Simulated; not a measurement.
# ZrSnO4: the cell at several levels of theory

Cell and atoms of ZrSnO4 in the tetragonal host structure are relaxed in turn with PBE, r2SCAN and PBEsol. This is a trial cell built on a prototype, not taken from a measured structure, and it needn't be the compound's ground state.

The runs shown are made with an electronic-structure code. PAW datasets, plane waves, zero pressure. Spin-unpolarised throughout. Whether this structure exists isn't addressed.

**1. Starting point**

This is the cell as the run starts from it, not yet at rest; its lengths are not the crystal's.

It is tetragonal, P-4m2 (No. 115); conventional cell a = 3.383 Å, c = 4.918 Å, 9.38 Å³ an atom. Sn has 4 O at 1.95 Å; Zr has 4 O at 1.95 Å; O has 2 Sn at 1.95 Å; O has 2 Zr at 1.95 Å.

The structure in full:

```
CELL_PARAMETERS angstrom
3.38335 0.00000 0.00000
0.00000 3.38335 0.00000
0.00000 0.00000 4.91797
ATOMIC_POSITIONS crystal
Sn 0.50000 0.50000 0.50000
Zr 0.00000 0.00000 0.00000
O 0.50000 0.00000 0.69721
O 0.00000 0.50000 0.80279
O 0.00000 0.50000 0.30279
O 0.50000 0.00000 0.19721
```

**2. Relaxation with PBE**

input.yaml

```yaml
crystal:
  lattice:
    - [3.38335293, 0.0, 0.0]
    - [0.0, 3.38335293, 0.0]
    - [0.0, 0.0, 4.91796984]
  atoms:
    - { symbol: Sn, position: [0.5, 0.5, 0.5] }
    - { symbol: Zr, position: [0.0, 0.0, 0.0] }
    - { symbol: O, position: [0.5, 0.0, 0.69720788] }
    - { symbol: O, position: [0.0, 0.5, 0.80279212] }
    - { symbol: O, position: [0.0, 0.5, 0.30279212] }
    - { symbol: O, position: [0.5, 0.0, 0.19720788] }
kpoints:
  mp_grid: { grid: [8, 8, 6] }
hamiltonian:
  xc: pbe
scf:
  occupations: { method: fermi_dirac, width: 0.02 }
relax:
  f_tol: 0.005
  cell: {}
```

The run is started by

```sh
$ dft run input.yaml --threads 4 --pin off --max-ram 6451MiB --backend cpu --events-out ev --progress --plain --runs-dir out
```

The log of the run:

```text
Warning: RAYON_NUM_THREADS=4 ignored (pool sized by the plan → 4); use --threads N
Engine: dft, aarch64-unknown-linux-gnu
Pseudopotentials: kind: paw
Pseudopotential: Sn, paw, valence charge 14, recommended cutoff 420 eV (normal), Sn.paw
Pseudopotential: Zr, paw, valence charge 12, recommended cutoff 420 eV (normal), Zr.paw
Pseudopotential: O, paw, valence charge 6, recommended cutoff 420 eV (normal), O.paw
Functional definition: PBE
  parameter kappa = 0.804
  parameter beta = 0.06672455060314922
  exchange = pbe_x(kappa = kappa, mu = beta*pi^2/3)
  correlation = pbe_c(beta = beta)
Crystal: 6 atoms, lattice volume = 56.296 Å³
Basis set: ecut = 420 eV, 1089 PW (Γ), exchange–correlation on 48×48×72 points (8 copies of the dense FFT grid, shifted against one another)
Bands: 31, of which v1, the nominal top of the filled ones, is band 25 counted from 1 (24 counted from 0)
Symmetry: 8 space group operations
Space group: P-4m2 (ITA 115), of the structure as read, at distance tolerance 3.8e-5 Å
k-points: 60 of 384 (time reversal used)
Non-local potential: Sn, projectors of the file, l = 0: 2, l = 1: 2, l = 2: 2, l = 3: 2
Non-local potential: Zr, projectors of the file, l = 0: 3, l = 1: 2, l = 2: 2, l = 3: 2
Non-local potential: O, projectors of the file, l = 0: 2, l = 1: 2, l = 2: 1
PAW form: soft (Blöchl's): semilocal exchange-correlation on the pseudo side does not see the compensation charge
PAW one-centre angular grid: Sn, 590 points (default); XC on 64 Gauss nodes
PAW one-centre angular grid: Zr, 590 points (default); XC on 64 Gauss nodes
PAW one-centre angular grid: O, 110 points (default); XC on 64 Gauss nodes
Initial density: superposition of atomic densities (neutral atoms: chi_scale 0, normalization atom), corrected by the library's trained network
Initial wavefunctions: pseudopotential atomic-orbital guess
Functional: x = pbe(κ = 0.804, μ = 0.2195149727645171), c = pbe(β = 0.06672455060314922)
SCF iter   1: F=—  HF=-12480.074269 eV  |F-HF|=—  |Δ(HF+E_count)|=         —  Δρ=4.96e-3  dr2=1.03e-2  ethr=1.77e-3  ⟨swp⟩=6.1  Hψ=8606  notcnv=0
preconditioner: auto → Resta (q_TF=auto, 2.675 Å⁻¹)  ε∞=4.2  [insulator: Δε(μ)=2.971 eV  Ē_g=19.120 eV  σ=0.020 eV  W_gap=1.00  n_scr=20 (ndim 8)  ℏωp=34.3 eV  f_vac=0.011  D(μ)=0.00/eV (n_scr^D=0)  ε∞_Penn≈4.2]
SCF iter   2: F=—  HF=-12480.072663 eV  |F-HF|=—  |Δ(HF+E_count)|=   1.61e-3  Δρ=2.57e-3  dr2=2.28e-3  ethr=2.05e-5  ⟨swp⟩=2.4  Hψ=3632  notcnv=0  defer=98
SCF iter   3: F=—  HF=-12480.072681 eV  |F-HF|=—  |Δ(HF+E_count)|=   1.84e-5  Δρ=7.51e-4  dr2=2.62e-4  ethr=4.57e-6  ⟨swp⟩=2.5  Hψ=3117  notcnv=0  defer=98
SCF iter   4: F=—  HF=-12480.072663 eV  |F-HF|=—  |Δ(HF+E_count)|=   1.82e-5  Δρ=2.52e-4  dr2=2.36e-5  ethr=5.23e-7  ⟨swp⟩=2.0  Hψ=2618  notcnv=0  defer=98
SCF iter   5: F=—  HF=-12480.072433 eV  |F-HF|=—  |Δ(HF+E_count)|=   2.30e-4  Δρ=9.04e-5  dr2=3.81e-6  ethr=4.72e-8  ⟨swp⟩=2.0  Hψ=2589  notcnv=0  defer=98
SCF iter   6: F=—  HF=-12480.072433 eV  |F-HF|=—  |Δ(HF+E_count)|=   6.35e-7  Δρ=2.41e-5  dr2=3.30e-7  ethr=7.61e-9  ⟨swp⟩=2.0  Hψ=2535  notcnv=0  defer=98
SCF iter   7: F=-12480.072434 eV  HF=-12480.072434 eV  |F-HF|=7.16e-9  |Δ(HF+E_count)|=   1.96e-7  Δρ=6.90e-6  dr2=2.83e-8  ethr=2.00e-10  ⟨swp⟩=5.0  Hψ=7211  notcnv=0
SCF 1 converged in 7 iterations: F = -12480.072434 eV  dr2 = 2.83e-8
relax step   1: F+E_penalty+E_count = -12480.07243360 eV  Δ(F+E_penalty+E_count) = +0.000e0 eV  max|allowed force component| = 9.482e-1 eV/Å  Δτ_max = 0.0000 Å  P = +67.647 GPa  Ω = 56.296 Å³  (7 SCF iters, dr2 threshold 1.00e-7 eV, accepted)
Crystal: 6 atoms, lattice volume = 64.160 Å³
Basis set: ecut = 420 eV, 1253 PW (Γ), exchange–correlation on 48×48×72 points (8 copies of the dense FFT grid, shifted against one another)
Initial density: handed on by an earlier stage of this run
Initial wavefunctions: those handed on with the density
iter 1 solved again at ethr=1.04e-3 eV; its pass at ethr=3.10e-3 eV (dr2=5.20e-1 eV) is discarded
SCF iter   1: F=—  HF=-12482.124155 eV  |F-HF|=—  |Δ(HF+E_count)|=         —  Δρ=2.99e-2  dr2=5.24e-1  ethr=1.04e-3  ⟨swp⟩=1.2  Hψ=10867  notcnv=0
preconditioner: auto → Resta (q_TF=auto, 2.617 Å⁻¹)  ε∞=4.2  [insulator: Δε(μ)=1.908 eV  Ē_g=18.042 eV  σ=0.020 eV  W_gap=1.00  n_scr=20 (ndim 8)  ℏωp=32.1 eV  f_vac=0.041  D(μ)=0.00/eV (n_scr^D=0)  ε∞_Penn≈4.2]
SCF iter   2: F=—  HF=-12481.984012 eV  |F-HF|=—  |Δ(HF+E_count)|=   1.40e-1  Δρ=8.32e-3  dr2=7.00e-2  ethr=1.04e-3  ⟨swp⟩=2.0  Hψ=2959  notcnv=0
SCF iter   3: F=—  HF=-12481.972082 eV  |F-HF|=—  |Δ(HF+E_count)|=   1.19e-2  Δρ=4.13e-3  dr2=1.50e-2  ethr=1.40e-4  ⟨swp⟩=2.2  Hψ=2854  notcnv=0  defer=56
SCF iter   4: F=—  HF=-12481.972306 eV  |F-HF|=—  |Δ(HF+E_count)|=   2.24e-4  Δρ=1.63e-3  dr2=1.71e-3  ethr=3.00e-5  ⟨swp⟩=2.1  Hψ=2855  notcnv=0  defer=56
SCF iter   5: F=—  HF=-12481.973203 eV  |F-HF|=—  |Δ(HF+E_count)|=   8.97e-4  Δρ=1.29e-3  dr2=9.38e-4  ethr=3.41e-6  ⟨swp⟩=2.0  Hψ=3008  notcnv=0  defer=62
SCF iter   6: F=—  HF=-12481.973253 eV  |F-HF|=—  |Δ(HF+E_count)|=   5.01e-5  Δρ=2.13e-4  dr2=2.28e-5  ethr=1.88e-6  ⟨swp⟩=2.0  Hψ=2515  notcnv=0  defer=62
SCF iter   7: F=—  HF=-12481.973038 eV  |F-HF|=—  |Δ(HF+E_count)|=   2.15e-4  Δρ=3.88e-5  dr2=6.01e-7  ethr=1.20e-9  ⟨swp⟩=4.0  Hψ=8556  notcnv=0
SCF iter   8: F=-12481.973040 eV  HF=-12481.973040 eV  |F-HF|=9.01e-8  |Δ(HF+E_count)|=   1.35e-6  Δρ=8.66e-6  dr2=3.42e-8  ethr=1.20e-9  ⟨swp⟩=5.0  Hψ=6334  notcnv=0
SCF 2 converged in 8 iterations: F = -12481.973040 eV  dr2 = 3.42e-8
relax step   2: F+E_penalty+E_count = -12481.97303969 eV  Δ(F+E_penalty+E_count) = -1.901e0 eV  max|allowed force component| = 2.399e-1 eV/Å  Δτ_max = 0.0175 Å  P = +17.284 GPa  Ω = 64.160 Å³  energy of the carried Pulay correction = -4.757e-2 eV  (8 SCF iters, dr2 threshold 6.00e-7 eV, accepted)
Crystal: 6 atoms, lattice volume = 67.567 Å³
Basis set: ecut = 420 eV, 1293 PW (Γ), exchange–correlation on 48×48×72 points (8 copies of the dense FFT grid, shifted against one another)
iter 1 solved again at ethr=1.32e-4 eV; its pass at ethr=3.10e-3 eV (dr2=6.59e-2 eV) is discarded
SCF iter   1: F=—  HF=-12482.197068 eV  |F-HF|=—  |Δ(HF+E_count)|=         —  Δρ=1.08e-2  dr2=6.66e-2  ethr=1.32e-4  ⟨swp⟩=1.6  Hψ=9978  notcnv=0
preconditioner: auto → Resta (q_TF=auto, 2.595 Å⁻¹)  ε∞=4.1  [insulator: Δε(μ)=1.763 eV  Ē_g=17.646 eV  σ=0.020 eV  W_gap=1.00  n_scr=20 (ndim 8)  ℏωp=31.3 eV  f_vac=0.032  D(μ)=0.00/eV (n_scr^D=0)  ε∞_Penn≈4.1]
SCF iter   2: F=—  HF=-12482.180036 eV  |F-HF|=—  |Δ(HF+E_count)|=   1.70e-2  Δρ=3.19e-3  dr2=8.17e-3  ethr=1.32e-4  ⟨swp⟩=2.0  Hψ=2970  notcnv=0
SCF iter   3: F=—  HF=-12482.178968 eV  |F-HF|=—  |Δ(HF+E_count)|=   1.07e-3  Δρ=1.64e-3  dr2=2.23e-3  ethr=1.63e-5  ⟨swp⟩=2.4  Hψ=2815  notcnv=0
SCF iter   4: F=—  HF=-12482.179037 eV  |F-HF|=—  |Δ(HF+E_count)|=   6.86e-5  Δρ=5.18e-4  dr2=1.92e-4  ethr=4.46e-6  ⟨swp⟩=2.3  Hψ=3078  notcnv=0
SCF iter   5: F=—  HF=-12482.179072 eV  |F-HF|=—  |Δ(HF+E_count)|=   3.57e-5  Δρ=5.98e-4  dr2=2.02e-4  ethr=3.83e-7  ⟨swp⟩=2.0  Hψ=2820  notcnv=0
SCF iter   6: F=—  HF=-12482.179047 eV  |F-HF|=—  |Δ(HF+E_count)|=   2.53e-5  Δρ=6.42e-5  dr2=2.60e-6  ethr=3.83e-7  ⟨swp⟩=2.0  Hψ=2541  notcnv=0
SCF iter   7: F=-12482.179052 eV  HF=-12482.179052 eV  |F-HF|=1.10e-7  |Δ(HF+E_count)|=   4.58e-6  Δρ=1.21e-5  dr2=6.72e-8  ethr=1.20e-9  ⟨swp⟩=5.1  Hψ=6932  notcnv=0
SCF 3 converged in 7 iterations: F = -12482.179052 eV  dr2 = 6.72e-8
relax step   3: F+E_penalty+E_count = -12482.17905184 eV  Δ(F+E_penalty+E_count) = -2.060e-1 eV  max|allowed force component| = 1.959e-1 eV/Å  Δτ_max = 0.0214 Å  P = +3.590 GPa  Ω = 67.567 Å³  energy of the carried Pulay correction = -6.632e-2 eV  (7 SCF iters, dr2 threshold 6.00e-7 eV, accepted)
[... from here on, the SCF cycles and remarks between the steps are left out ...]
relax step   4: F+E_penalty+E_count = -12482.19186026 eV  Δ(F+E_penalty+E_count) = -1.281e-2 eV  max|allowed force component| = 1.089e-1 eV/Å  Δτ_max = 0.0189 Å  P = -0.294 GPa  Ω = 68.799 Å³  energy of the carried Pulay correction = -7.285e-2 eV  (7 SCF iters, dr2 threshold 6.00e-7 eV, accepted)
relax step   5: F+E_penalty+E_count = -12482.19194211 eV  Δ(F+E_penalty+E_count) = -8.185e-5 eV  max|allowed force component| = 2.260e-1 eV/Å  Δτ_max = 0.0459 Å  P = +1.260 GPa  Ω = 69.126 Å³  energy of the carried Pulay correction = -7.456e-2 eV  (7 SCF iters, dr2 threshold 6.00e-7 eV, accepted)
relax step   6: F+E_penalty+E_count = -12482.19925015 eV  Δ(F+E_penalty+E_count) = -7.308e-3 eV  max|allowed force component| = 2.820e-2 eV/Å  Δτ_max = 0.0256 Å  P = -0.339 GPa  Ω = 69.178 Å³  energy of the carried Pulay correction = -7.483e-2 eV  (6 SCF iters, dr2 threshold 6.00e-7 eV, accepted)
relax step   7: F+E_penalty+E_count = -12482.19994741 eV  Δ(F+E_penalty+E_count) = -6.973e-4 eV  max|allowed force component| = 4.048e-3 eV/Å  Δτ_max = 0.0022 Å  P = +0.005 GPa  Ω = 69.102 Å³  energy of the carried Pulay correction = -7.444e-2 eV  (4 SCF iters, dr2 threshold 6.00e-7 eV, accepted)
relax step   8: F+E_penalty+E_count = -12482.40831547 eV  Δ(F+E_penalty+E_count) = -2.084e-1 eV  max|allowed force component| = 5.964e-3 eV/Å  Δτ_max = 0.0000 Å  P = +3.803 GPa  Ω = 69.102 Å³  stress off target by 4.48e0 GPa  SCF on the basis re-selected at this cell (its energy is not comparable with the rows above)  (8 SCF iters)
relax step   9: F+E_penalty+E_count = -12482.42166464 eV  Δ(F+E_penalty+E_count) = -1.335e-2 eV  max|allowed force component| = 3.350e-2 eV/Å  Δτ_max = 0.0176 Å  P = +0.515 GPa  Ω = 70.577 Å³  energy of the carried Pulay correction = -7.994e-3 eV  (7 SCF iters, dr2 threshold 6.00e-7 eV, accepted)
relax step  10: F+E_penalty+E_count = -12482.42020875 eV  Δ(F+E_penalty+E_count) = +1.456e-3 eV  max|allowed force component| = 6.227e-3 eV/Å  Δτ_max = 0.0068 Å  P = -0.140 GPa  Ω = 70.948 Å³  energy of the carried Pulay correction = -1.021e-2 eV  (6 SCF iters, dr2 threshold 6.00e-7 eV, accepted)
relax step  11: F+E_penalty+E_count = -12482.42066164 eV  Δ(F+E_penalty+E_count) = -4.529e-4 eV  max|allowed force component| = 1.043e-3 eV/Å  Δτ_max = 0.0007 Å  P = +0.003 GPa  Ω = 70.880 Å³  energy of the carried Pulay correction = -9.795e-3 eV  (4 SCF iters, dr2 threshold 1.19e-7 eV, accepted)
relax step  12: F+E_penalty+E_count = -12482.43111209 eV  Δ(F+E_penalty+E_count) = -1.045e-2 eV  max|allowed force component| = 7.018e-4 eV/Å  Δτ_max = 0.0000 Å  P = +0.031 GPa  Ω = 70.880 Å³  stress off target by 1.23e-1 GPa  SCF on the basis re-selected at this cell (its energy is not comparable with the rows above)  (7 SCF iters)
relax step  13: F+E_penalty+E_count = -12482.43098935 eV  Δ(F+E_penalty+E_count) = +1.227e-4 eV  max|allowed force component| = 2.364e-4 eV/Å  Δτ_max = 0.0005 Å  P = -0.006 GPa  Ω = 70.909 Å³  energy of the carried Pulay correction = -1.404e-4 eV  (4 SCF iters, dr2 threshold 3.78e-8 eV, accepted)
iter 1 solved again at ethr=3.20e-8 eV; its pass at ethr=3.10e-3 eV (dr2=1.60e-5 eV) is discarded
SCF iter   1: F=—  HF=-12482.431112 eV  |F-HF|=—  |Δ(HF+E_count)|=         —  Δρ=8.15e-6  dr2=1.98e-8  ethr=3.20e-8  ⟨swp⟩=3.1  Hψ=13982  notcnv=0
SCF iter   2: F=—  HF=-12482.431114 eV  |F-HF|=—  |Δ(HF+E_count)|=   1.31e-6  Δρ=3.97e-6  dr2=7.74e-9  ethr=3.97e-11  ⟨swp⟩=2.9  Hψ=3638  notcnv=0
SCF iter   3: F=—  HF=-12482.431114 eV  |F-HF|=—  |Δ(HF+E_count)|=   8.06e-9  Δρ=1.96e-6  dr2=2.63e-9  ethr=1.55e-11  ⟨swp⟩=2.0  Hψ=2511  notcnv=0
SCF iter   4: F=—  HF=-12482.431114 eV  |F-HF|=—  |Δ(HF+E_count)|=   1.62e-9  Δρ=9.32e-7  dr2=3.43e-10  ethr=5.27e-12  ⟨swp⟩=2.0  Hψ=2642  notcnv=0
SCF iter   5: F=-12482.431114 eV  HF=-12482.431114 eV  |F-HF|=5.82e-11  |Δ(HF+E_count)|=  2.62e-10  Δρ=3.90e-7  dr2=4.58e-11  ethr=1.00e-12  ⟨swp⟩=3.9  Hψ=7470  notcnv=0
SCF 14 converged in 5 iterations: F = -12482.431114 eV  dr2 = 4.58e-11
relax step  14: F+E_penalty+E_count = -12482.43111374 eV  Δ(F+E_penalty+E_count) = -1.244e-4 eV  max|allowed force component| = 2.811e-4 eV/Å  Δτ_max = 0.0000 Å  P = -0.005 GPa  Ω = 70.909 Å³  stress off target by 1.31e-2 GPa  SCF on the basis re-selected at this cell (its energy is not comparable with the rows above)  (5 SCF iters)
basis re-selected at this cell: Δ(F+E_penalty+E_count) = -1.244e-4 eV, ΔP = +0.001 GPa vs the last step (what re-selecting the basis moved, of the pressure what is left beyond the Pulay correction that the steps carried, after the strain that the cell walked since its last selection, with what the two solves' SCF thresholds leave and, on support functions, any second-order correction that the steps lacked; it is no measure of the basis error at this ecutwfc). This SCF's stress stands 1.31e-2 GPa from its target on what of the cell is left free (relax.cell.stress_tol is 5.00e-2 GPa) and its largest allowed force component is 2.81e-4 eV/Å (relax.f_tol is 5.00e-3 eV/Å): within both
SCF converged after 5 iterations
Free energy (F): -12482.431114 eV
Harris-Foulkes:  -12482.431114 eV  (|F-HF|=5.82e-11)
Internal energy: -12482.431114 eV  (E = F + TS)
E sigma→0 (E₀):  -12482.431114 eV
Fermi energy:    10.886103 eV
--- Per-component energies (eV) ---
  E_band       = -137.561509
  E_kinetic    = 1224.711229
  E_local      = -2536.790068  (includes V_loc(G=0)·N_el)
  E_nonlocal   = 238.294814
  E_hartree    = 1096.087278
  E_xc         = -838.392871
  E_vxc        = -663.289848  (∫ρ·V_xc dr)
  E_paw        = -7731.629796  (= ΣΔE_a)
  E_vpaw       = -592.672131  (= ΣTr[D̂ρ^β])
  E_aug_tail   = 0.009818  (compensation charges beyond the density's cutoff)
  E_ewald      = -3934.721517
  E_smearing   = -0.000000  (= −TS)
  E_closure    = -0.000000  (closes the sum)
  Σ components = -12482.431114   (vs F -12482.431114, Δ=0.00e0)
--- Forces (eV/Å), atoms counted from 1 ---
  atom   1  Sn    -0.00000000     0.00000000     0.00000000
  atom   2  Zr     0.00000000     0.00000000    -0.00000000
  atom   3  O     -0.00000000     0.00000000    -0.00028110
  atom   4  O     -0.00000000     0.00000000     0.00016767
  atom   5  O      0.00000000    -0.00000000     0.00028110
  atom   6  O     -0.00000000     0.00000000    -0.00016767
  max |Σ_I F_I| component: 3.47e-17 eV/Å
--- Stress (GPa, compression-positive) ---
       -0.013145       0.000000      -0.000000
        0.000000      -0.013145       0.000000
       -0.000000       0.000000       0.010668
  P = ⅓ Tr σ = -0.0052 GPa (-0.052 kbar)
--- Relaxed structure (11 steps of the walk, 11 accepted, 3 SCFs on fresh bases) ---
  F+E_penalty+E_count = -12482.43111374 eV   max|allowed force component| = 2.811e-4 eV/Å   (the final SCF, on the basis selected at the relaxed cell)
  cell:  # Å, volume = 70.9095 Å³
    - [3.609253064654595, 1.3920204408054094e-33, 8.777232741935734e-18]
    - [1.4770293226866558e-33, 3.609253064654595, -3.3259725036037643e-33]
    - [1.2758398782683435e-17, -4.83456287292872e-33, 5.443390969455025]
  atoms:
    - { symbol: Sn, position: [0.5, 0.5, 0.49999999999999994] }
    - { symbol: Zr, position: [-6.43237901036111e-33, 8.111628398021756e-34, -1.506457966671381e-19] }
    - { symbol: O, position: [0.5, -6.6885356966144295e-34, 0.6826165150654191] }
    - { symbol: O, position: [-7.527400732219667e-19, 0.5, 0.8214497398659676] }
    - { symbol: O, position: [-5.886873667792666e-19, 0.5, 0.3173834849345809] }
    - { symbol: O, position: [0.5, 1.1527050881399333e-33, 0.17855026013403252] }
```

Run time: 30 s. Hardware: 4 threads of Arm Neoverse V2, shared host; peak memory 0.44 GiB.

Ionic steps:

```tsv
step	energy change (meV/atom)	largest force (eV/Å)	pressure (GPa)	volume (Å³/atom)
1	0.0	0.9482	67.65	9.383
2	-316.8	0.2399	17.28	10.693
3	-351.1	0.1959	3.59	11.261
4	-353.2	0.1089	-0.29	11.466
5	-353.3	0.2260	1.26	11.521
6	-354.5	0.0282	-0.34	11.530
7	-354.6	0.0040	0.01	11.517
8	-389.3	0.0060	3.80	11.517
9	-391.5	0.0335	0.51	11.763
10	-391.3	0.0062	-0.14	11.825
11	-391.4	0.0010	0.00	11.813
12	-393.1	0.0007	0.03	11.813
13	-393.1	0.0002	-0.01	11.818
14	-393.1	0.0003	-0.01	11.818
```

Steps 8, 12 solve the same cell on a plane-wave basis chosen anew, so the energy can jump there without a move.

The table lists every geometry solved, with passes on a fresh basis, whose energies don't compare exactly with the rows above.

|  | before | after | change |
| --- | --- | --- | --- |
| a (Å) | 3.383 | 3.609 | +6.68 % |
| c (Å) | 4.918 | 5.443 | +10.68 % |
| volume (Å³/atom) | 9.383 | 11.818 | +25.96 % |
| shortest distance (Å) | 1.950 | 2.050 | +5.11 % |
| space group | P-4m2 | P-4m2 | same |

(Part 1 of 3 ends here.)
